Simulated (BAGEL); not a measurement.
**CH7BSi2 (SMILES CB1[SiH2][SiH2]1): HF/6-31G(d) (density fitting with cc-pvqz-jkfit, spherical functions)**

What is the vertical singlet–triplet gap of CH7BSi2 at HF/6-31G* (density fitting with cc-pvqz-jkfit, spherical functions)? 

Program for the calculation: BAGEL 1.2.2.

1 further run of the same task is left out (set aside as unsound or not needed).

## (1) The structure to begin with

CH7BSi2: 11 atoms, total charge 0, spin state singlet. SMILES: `CB1[SiH2][SiH2]1`. The shape is that of a PBE0-D4/def2-TZVP optimisation.

Bond lengths: C1–B2 1.566 Å, B2–Si3 1.907 Å, B2–Si4 1.907 Å, C1–H5 1.092 Å, C1–H6 1.099 Å, C1–H7 1.092 Å, Si3–H8 1.482 Å, Si3–H9 1.489 Å, Si4–H10 1.489 Å, Si4–H11 1.482 Å. Some angles: C1–B2–Si3 130.2°, C1–B2–Si4 130.2°, Si3–B2–Si4 83.2°, B2–C1–H5 114.1°, B2–C1–H6 106.3°, B2–C1–H7 114.1°, B2–Si3–H8 124.3°, B2–Si3–H9 125.0°, B2–Si4–H10 124.9°, B2–Si4–H11 124.3°. A long bond or contact: Si3–Si4 2.531 Å.

## (2) The energy at HF/6-31G(d) (density fitting with cc-pvqz-jkfit, spherical functions)

calc.json reads:

```json
{ "bagel": [

{
  "title": "molecule",
  "basis": "6-31gs.json",
  "df_basis": "cc-pvqz-jkfit",
  "angstrom": true,
  "geometry": [
    { "atom": "C", "xyz": [      -0.263900,       1.793500,       0.099500 ] },
    { "atom": "B", "xyz": [      -0.450600,       0.243000,      -0.016600 ] },
    { "atom": "Si", "xyz": [       0.018800,      -1.148600,       1.199400 ] },
    { "atom": "Si", "xyz": [       0.210300,      -0.982900,      -1.318800 ] },
    { "atom": "H", "xyz": [       0.165600,       2.121800,       1.048800 ] },
    { "atom": "H", "xyz": [      -1.271300,       2.229100,       0.051100 ] },
    { "atom": "H", "xyz": [       0.301000,       2.238000,      -0.723000 ] },
    { "atom": "H", "xyz": [      -0.479200,      -2.541300,       1.107000 ] },
    { "atom": "H", "xyz": [       0.876900,      -0.975400,       2.403900 ] },
    { "atom": "H", "xyz": [       1.239000,      -0.662800,      -2.346600 ] },
    { "atom": "H", "xyz": [      -0.281200,      -2.371200,      -1.484200 ] }
  ]
},

{
  "title": "hf"
},

{
  "title": "print",
  "file": "orbitals.molden",
  "orbitals": true
}

]}
```

The basis set 6-31G* is read from a file made from the Basis Set Exchange's data (not shown).

Started as:

```sh
$ BAGEL_NUM_THREADS=1 BAGEL calc.json > calc.out
```

Log:

```text
* using 1 threads per process

  ===============================================================
  ===============================================================

  *** Geometry ***

  { "atom" : "C", "xyz" : [     -0.498699,      3.389224,      0.188028 ] },
  { "atom" : "B", "xyz" : [     -0.851511,      0.459203,     -0.031369 ] },
  { "atom" : "Si", "xyz" : [      0.035527,     -2.170539,      2.266538 ] },
  { "atom" : "Si", "xyz" : [      0.397409,     -1.857412,     -2.492171 ] },
  { "atom" : "H", "xyz" : [      0.312939,      4.009621,      1.981945 ] },
  { "atom" : "H", "xyz" : [     -2.402409,      4.212389,      0.096565 ] },
  { "atom" : "H", "xyz" : [      0.568808,      4.229207,     -1.366272 ] },
  { "atom" : "H", "xyz" : [     -0.905557,     -4.802361,      2.091927 ] },
  { "atom" : "H", "xyz" : [      1.657101,     -1.843239,      4.542713 ] },
  { "atom" : "H", "xyz" : [      2.341371,     -1.252510,     -4.434431 ] },
  { "atom" : "H", "xyz" : [     -0.531391,     -4.480919,     -2.804732 ] },

  Number of auxiliary basis functions:      865

  Since a DF basis is specified, we compute 2- and 3-index integrals:
    o Being stored without compression. Storage requirement is 0.042 GB

  Number of basis functions:       78
  Number of electrons      :       46

    * METHOD: MOLECULE                             0.64

  *** RHF ***

  === Nuclear Repulsion ===
   181.4764284282

      * DIIS with orbital gradients will be used.

  === RHF iteration (6-31gs.json) ===
      0       -644.23522205          0.01470632           0.11
      1       -644.33494794          0.00679364           0.14
      2       -644.35894678          0.00179716           0.11
      3       -644.36134285          0.00027678           0.10
      4       -644.36143701          0.00013303           0.10
      5       -644.36146899          0.00005390           0.10
      6       -644.36147479          0.00001553           0.10
      7       -644.36147527          0.00000346           0.11
      8       -644.36147528          0.00000107           0.11
      9       -644.36147528          0.00000039           0.12
     10       -644.36147528          0.00000013           0.12
     11       -644.36147528          0.00000006           0.12
     12       -644.36147528          0.00000002           0.11
     13       -644.36147528          0.00000001           0.10
    * SCF iteration converged.

    * Permanent dipole moment:
           (    0.050289,    -0.088639,    -0.001458) a.u.

    * METHOD: HF                                   1.77

    * METHOD: PRINT                                0.01

  ===============================================================
```

Run time: 2.7 s. Hardware: 1 thread of Intel Xeon 6975P-C (Granite Rapids), shared host; peak memory 0.18 GiB.

## (3) The triplet

hf.json reads:

```json
{ "bagel" : [

{
  "title" : "molecule",
  "basis" : "6-31gs.json",
  "df_basis" : "cc-pvqz-jkfit",
  "angstrom" : "true",
  "geometry" : [
    { "atom" : "C", "xyz" : [   -0.263900,    1.793500,    0.099500 ] },
    { "atom" : "B", "xyz" : [   -0.450600,    0.243000,   -0.016600 ] },
    { "atom" : "Si", "xyz" : [    0.018800,   -1.148600,    1.199400 ] },
    { "atom" : "Si", "xyz" : [    0.210300,   -0.982900,   -1.318800 ] },
    { "atom" : "H", "xyz" : [    0.165600,    2.121800,    1.048800 ] },
    { "atom" : "H", "xyz" : [   -1.271300,    2.229100,    0.051100 ] },
    { "atom" : "H", "xyz" : [    0.301000,    2.238000,   -0.723000 ] },
    { "atom" : "H", "xyz" : [   -0.479200,   -2.541300,    1.107000 ] },
    { "atom" : "H", "xyz" : [    0.876900,   -0.975400,    2.403900 ] },
    { "atom" : "H", "xyz" : [    1.239000,   -0.662800,   -2.346600 ] },
    { "atom" : "H", "xyz" : [   -0.281200,   -2.371200,   -1.484200 ] }
  ]
},
{
  "title" : "uhf",
  "nopen" : 2
},
{
  "title" : "print",
  "file" : "orbitals.molden",
  "orbitals" : "true"
}

]}
```

The basis set 6-31G* is read from a file made from the Basis Set Exchange's data (not shown).

Started as:

```sh
$ BAGEL_NUM_THREADS=1 BAGEL hf.json > hf.out
```

Log:

```text
* using 1 threads per process

  ===============================================================
  ===============================================================

  *** Geometry ***

  { "atom" : "C", "xyz" : [     -0.498699,      3.389224,      0.188028 ] },
  { "atom" : "B", "xyz" : [     -0.851511,      0.459203,     -0.031369 ] },
  { "atom" : "Si", "xyz" : [      0.035527,     -2.170539,      2.266538 ] },
  { "atom" : "Si", "xyz" : [      0.397409,     -1.857412,     -2.492171 ] },
  { "atom" : "H", "xyz" : [      0.312939,      4.009621,      1.981945 ] },
  { "atom" : "H", "xyz" : [     -2.402409,      4.212389,      0.096565 ] },
  { "atom" : "H", "xyz" : [      0.568808,      4.229207,     -1.366272 ] },
  { "atom" : "H", "xyz" : [     -0.905557,     -4.802361,      2.091927 ] },
  { "atom" : "H", "xyz" : [      1.657101,     -1.843239,      4.542713 ] },
  { "atom" : "H", "xyz" : [      2.341371,     -1.252510,     -4.434431 ] },
  { "atom" : "H", "xyz" : [     -0.531391,     -4.480919,     -2.804732 ] },

  Number of auxiliary basis functions:      865

  Since a DF basis is specified, we compute 2- and 3-index integrals:
    o Being stored without compression. Storage requirement is 0.042 GB

  Number of basis functions:       78
  Number of electrons      :       46

    * METHOD: MOLECULE                             0.65

  *** Open-shell HF ***

  === Nuclear Repulsion ===
   181.4764284282

      * DIIS with orbital gradients will be used.

  === UHF iteration (6-31gs.json) ===
      0       -644.12894193          0.02904456           0.21
      1       -644.24276137          0.01242030           0.21
      2       -644.26320246          0.00613598           0.20
      3       -644.26837721          0.00117659           0.21
      4       -644.26918324          0.00034073           0.21
      5       -644.26934055          0.00019483           0.25
      6       -644.26942176          0.00006411           0.20
      7       -644.26943193          0.00002980           0.22
      8       -644.26943460          0.00001047           0.24
      9       -644.26943485          0.00000397           0.21
     10       -644.26943489          0.00000183           0.20
     11       -644.26943490          0.00000082           0.20
     12       -644.26943490          0.00000053           0.21
     13       -644.26943490          0.00000036           0.20
     14       -644.26943490          0.00000032           0.20
     15       -644.26943490          0.00000027           0.20
     16       -644.26943490          0.00000022           0.20
     17       -644.26943490          0.00000014           0.20
     18       -644.26943490          0.00000009           0.21
     19       -644.26943490          0.00000006           0.20
     20       -644.26943490          0.00000003           0.21
     21       -644.26943490          0.00000002           0.21
     22       -644.26943490          0.00000002           0.21
     23       -644.26943490          0.00000001           0.20
     24       -644.26943490          0.00000001           0.20
    * SCF iteration converged.

    * S^2 (UHF) is 2.0245

    * Permanent dipole moment:
           (   -0.130578,     0.422358,     0.019641) a.u.

    * METHOD: UHF                                  5.46

    * METHOD: PRINT                                0.01

  ===============================================================
```

Run time: 6.6 s. Hardware: 1 thread of Intel Xeon 6975P-C (Granite Rapids), shared host; peak memory 0.18 GiB.

## (4) Summary of results

Level: HF/6-31G* (density fitting with cc-pvqz-jkfit, spherical functions).

```
                                        quantity          value
                           singlet: total energy  -644.36148 Eh
                          singlet: dipole moment         0.26 D
                            singlet: HOMO energy       -8.02 eV
                            singlet: LUMO energy        1.97 eV
                          singlet: HOMO–LUMO gap        9.99 eV
                           triplet: total energy  -644.26943 Eh
                          triplet: dipole moment         1.12 D
                                   triplet: ⟨S²⟩          2.025
vertical energy of the triplet above the singlet       2.505 eV
```

In words: At this shape the triplet lies 2.50 eV (58 kcal/mol) above the singlet.
